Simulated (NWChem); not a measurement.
# CH5Si (SMILES [CH2][SiH3]) at U-wB97X/6-311+G(d,p)

Aim: the electronic atomisation energy of CH5Si at U-wB97X/6-311+G**, from 4 runs. 

Program for the calculation: NWChem 7.3.0.

## (1) Starting point

CH5Si has 7 atoms, charge 0, and is taken as a doublet. SMILES: `[CH2][SiH3]`. The coordinates come from a PBE0-D4/def2-TZVP relaxation.

Bond lengths: C1–Si2 1.840 Å, C1–H3 1.085 Å, C1–H4 1.085 Å, Si2–H5 1.492 Å, Si2–H6 1.487 Å, Si2–H7 1.487 Å. Angles: C1–Si2–H5 111.3°, C1–Si2–H6 110.4°, C1–Si2–H7 110.3°, Si2–C1–H3 122.6°, Si2–C1–H4 122.6°, H5–Si2–H6 107.7°, H5–Si2–H7 107.7°, H6–Si2–H7 109.4°, H3–C1–H4 114.8°.

## (2) A single-point energy at U-wB97X/6-311+G(d,p) (run 1)

File ch5si.nw:

```
start ch5si
title "CH5Si"
memory stack 880 mb heap 220 mb global 1100 mb

geometry noautosym nocenter noautoz
 C     -0.172600    -1.103000     0.047400
 Si     0.132300     0.709800    -0.029000
 H     -1.139000    -1.522200     0.308500
 H      0.588300    -1.834800    -0.203800
 H     -0.191200     1.256600    -1.379100
 H     -0.719700     1.420100     0.961800
 H      1.563100     1.005600     0.248500
end

basis spherical bse
 C library 6-311+G**
 Si library 6-311+G**
 H library 6-311+G**
end

dft
 xc wb97x
 mult 2
 grid fine
 convergence energy 1e-08
 maxiter 100
 mulliken
 print low
end

task dft energy
```

On the command line:

```
$ nwchem ch5si.nw > ch5si.out
```

The log of the run:

```text
[...]
 d= 0,ls=0.0,diis     1   -330.5074041160 -3.87D+02  1.64D-03  1.16D-01     5.7
[...]
 d= 0,ls=0.0,diis    10   -330.5347677536 -7.82D-09  1.45D-07  3.81D-11    53.3
[...]
         Total DFT energy =     -330.534767753603
      One electron energy =     -566.443380328693
           Coulomb energy =      208.047174177692
    Exchange-Corr. energy =      -28.160496904031
 Nuclear repulsion energy =       56.021935301430
[...]
      Total Density - Mulliken Population Analysis
     ---------------------------------------------
    Atom       Charge   Shell Charges
 -----------   ------   -------------------------------------------------------
    1 C    6     6.59   1.11  0.88  0.61  0.75  1.46  0.65  1.11 -0.03  0.04  0.02
    2 Si  14    13.34   0.79  1.18  0.95  1.04  0.80  0.40  1.97  3.90  0.69  1.33  0.09  0.04  0.01  0.16
    3 H    1     0.82   0.27  0.46  0.07  0.03
    4 H    1     0.82   0.27  0.46  0.07  0.03
    5 H    1     1.14   0.25  0.58  0.30  0.01
    6 H    1     1.14   0.25  0.58  0.30  0.01
    7 H    1     1.14   0.25  0.58  0.30  0.01
[...]
      <S2> =      0.7543 (Exact =     0.7500)
[...]
```

Run time: 54 s. Hardware: 1 thread of Intel Xeon Platinum 8375C at 2.90GHz (Ice Lake), shared host; peak memory 0.12 GiB.

## (3) The C atom, same level (run 2)

File m1.nw:

```
echo
START m1
TITLE "C"
memory 2200 mb
GEOMETRY noautosym nocenter noautoz
C     0.000000    0.000000    0.000000
END
BASIS spherical bse
* library 6-311+G**
END
DFT
xc wb97x
mult 3
grid fine
convergence energy 1e-08
maxiter 100
mulliken
print low
END
TASK dft energy
```

Run the same way, it converges to -37.84402 Eh (log not shown).

Run 3 isn't shown in full; the table further down has it.

## (4) The Si atom, same level (run 4)

File mymol.nw:

```
start mymol
title "Si wB97X"
memory stack 880 mb heap 220 mb global 1100 mb

geometry units angstrom noautosym nocenter noautoz
  Si    0.000000    0.000000    0.000000
end

basis spherical bse
  * library 6-311+G**
end

dft
  xc wb97x
  mult 3
  grid fine
  convergence energy 1e-08
  iterations 100
  mulliken
  noprint "final vectors analysis"
end

task dft
```

Run the same way, it converges to -289.36082 Eh (log not shown).

## (5) All runs side by side

| run | partner | energy (Eh) | ⟨S²⟩ | wall time |
| --- | --- | --- | --- | --- |
| 1 | base | -330.534768 | 0.754 | 54 s |
| 2 | atoms | -37.844018 | 2.005 | 1.4 s |
| 3 | atoms | -0.501395 | 0.750 | 0.87 s |
| 4 | atoms | -289.360820 | 2.003 | 3.3 s |

## (6) Results

Level: U-wB97X/6-311+G**.

| quantity | value |
| --- | --- |
| Si atom: total energy | -289.36082 Eh |
| Si atom: ⟨S²⟩ | 2.003 |
| electronic atomisation energy | 22.394 eV |

**Reading.** Taking the molecule apart into free atoms costs 22.39 eV (2161 kJ/mol), before zero-point energy and without spin-orbit coupling. All runs together took 60 s, the longest 54 s.
